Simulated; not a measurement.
# InH3O2: energies and forces away from the minimum

One table from this session's results is given with a row withheld; the runs are named, their logs left out.

The runs use an electronic-structure code, Gaussian basis; single points with forces in def2-TZVPP.

Levels: PBE-D4, r2SCAN-D4, PBE0-D4, wB97M-V, Hartree-Fock, MP2, CCSD, CCSD(T). Each coordinate is moved by a Gaussian draw of the width named (0.7 of it for atoms other than hydrogen): 0.09, 0.04, 0.02, 0.09 Å.

Cores are frozen in the correlated methods. Filled d shells of the heavier atoms are correlated. Core potentials replace the inner electrons past krypton, and spin-orbit coupling is left out.

3 further runs of the same task are left out: 1 that didn't finish, 2 set aside as unsound or not needed.

**Where the work starts**

SMILES `[OH][InH][OH]`, 6 atoms, charge 0, spin multiplicity 1.

Atoms are counted from 1 here; the program's logs count them from 0.

Angles: O3–In2–H4 105.0°, O3–In2–H5 113.8°, O3–In2–H6 28.8°, H4–In2–H5 86.7°, H4–In2–H6 83.6°, H5–In2–H6 93.9°, In2–O3–H6 98.1°, O1–H4–In2 83.8°, In2–H6–O3 53.1°.

Coordinates:

```xyz
6
charge 0, multiplicity 1
O    -1.05520   -1.62320    0.21610
In    0.49530   -0.13720   -0.70970
O     1.52510    0.19860    0.51470
H    -1.41570   -0.65890    0.27660
H    -0.42050    1.41930   -1.40970
H     0.91310    0.73740    1.06580
```

Set-up of the first run:

The input, pre/in.yaml:

```yaml
crystal:
  periodic: [false, false, false]
  atoms:
    - {symbol: O, position_ang: [-1.055200, -1.623200, 0.216100]}
    - {symbol: In, position_ang: [0.495300, -0.137200, -0.709700]}
    - {symbol: O, position_ang: [1.525100, 0.198600, 0.514700]}
    - {symbol: H, position_ang: [-1.415700, -0.658900, 0.276600]}
    - {symbol: H, position_ang: [-0.420500, 1.419300, -1.409700]}
    - {symbol: H, position_ang: [0.913100, 0.737400, 1.065800]}
basis:
  gaussian: {orbitals: def2-SVP}
hamiltonian: {xc: pbe, dispersion: d4}
relax: {f_tol: 0.03, max_steps: 250}
```

The command line of these runs was not kept.

Steps of the session up to this table: A first relaxation in a small basis; Finding the minimum; The minimum at every level; Structure 1, width 0.09 Å; Structure 2, width 0.04 Å; Structure 3, width 0.02 Å; Structure 4, width 0.09 Å.

One of the session's tables, all rows but one given; the rest of the session is left out.

| method | RMS force component (eV/Å) | angle to CCSD(T) forces (°) | dipole (D) |
| --- | --- | --- | --- |
| PBE-D4 | 4.170 | 3.1 | 2.20 |
| r2SCAN-D4 | 4.028 | 0.7 | 2.31 |
| PBE0-D4 | 4.011 | 0.7 | 2.38 |
| wB97M-V | ? | ? | ? |
| CCSD(T) | 4.028 | reference | 2.38 |

Estimate the missing values for wB97M-V.

As computed: RMS force component (eV/Å): 4.014; angle to CCSD(T) forces (°): 0.7; dipole (D): 2.43. In the column «RMS force component (eV/Å)» it lies between PBE0-D4 (4.011) and r2SCAN-D4 (4.028).

Cost: 42 timed runs behind this (inputs of 6 atoms) took 2.1 s to 9.1 min of wall time each (median 4.6 s), on 2 threads (processor not recorded). Among them: PBE-D4/def2-TZVPP (8 runs), 2.1 to 4.4 s each; PBE0-D4/def2-TZVPP (8 runs), 3 to 4.6 s each; r2SCAN-D4/def2-TZVPP (8 runs), 3.5 to 6 s each; wB97M-V/def2-TZVPP (8 runs), 8.5 to 16 s each; PBE0-D4/def2-TZVP relaxation, 24 s; CCSD(T)/def2-TZVPP (7 runs), 55 s to 9.1 min each. Each time covers all that its run computed. The program was a development build.
